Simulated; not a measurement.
## CH2ClIOSi, SMILES Cl[Si]1(I)CO1: vertical energies of changing the electron count, step by step

With the program, Python API.

Run as a notebook:

```python
import dft as az

SETTINGS = {
    "basis_set": "def2-SVPD",
    "functional": "r2scan",
}


def energy(molecule, charge=0, unpaired=0):
    calc = (
        molecule.calculation()
        .basis(gaussian=SETTINGS["basis_set"])
        .functional(SETTINGS["functional"])
    )
    if charge:
        calc = calc.charge(charge)
    if unpaired:
        calc = calc.spin("collinear", total=unpaired)
    report = calc.run().report
    if report["published_state_doubts"]:
        print("  doubts:", report["published_state_doubts"])
    return report["free_energy_ev"]

geometry_ang = [
    ("Cl", [-1.7126, -1.7516, -0.5578]),
    ("Si", [-0.1463, -0.7509, 0.1686]),
    ("I", [1.6932, -2.0606, 0.8723]),
    ("C", [0.0448, 1.0752, 0.0199]),
    ("O", [0.3721, 0.2283, -1.0775]),
    ("H", [-0.9576, 1.6267, -0.0705]),
    ("H", [0.7676, 1.5648, 0.5992]),
]
ch2cliosi = az.Crystal.molecule()
for symbol, xyz in geometry_ang:
    ch2cliosi = ch2cliosi.atom(symbol, xyz)

# total-energy differences at one geometry
parent = energy(ch2cliosi, 0, 0)
cation = energy(ch2cliosi, 1, 1)
print(f"E(N)   = {parent:.5f} eV")
print(f"E(N-1) = {cation:.5f} eV  (1 unpaired)")
print(f"vertical ionisation energy {cation - parent:.3f} eV")
anion = energy(ch2cliosi, -1, 1)
print(f"E(N+1) = {anion:.5f} eV  (1 unpaired)")
print(f"vertical electron affinity {parent - anion:.3f} eV" + ("" if anion < parent else " (unbound in this basis)"))
print(f"fundamental gap IP - EA = {cation + anion - 2 * parent:.3f} eV")
```

    E(N)   = -31610.81311 eV
    E(N-1) = -31601.54008 eV  (1 unpaired)
    vertical ionisation energy 9.273 eV
    E(N+1) = -31611.28389 eV  (1 unpaired)
    vertical electron affinity 0.471 eV
    fundamental gap IP - EA = 8.802 eV

At this unrelaxed geometry removing an electron costs 9.27 eV and adding one releases 0.47 eV.

Notes:
- Total energies depend on the basis set; only differences at equal settings carry meaning.
- The geometry is a force-field or estimated start, not a minimum of this method, and the basis set is short of its limit. All parts are taken at fixed geometry, without zero-point energy. At an unrelaxed start these energies can be a whole eV from those at the minimum, and a small affinity can change sign.
- def2 sets replace the cores of elements past krypton by effective core potentials.
- Run time: 96 s on 1 thread of Arm Neoverse V1, on a shared host, peak memory 0.44 GiB.
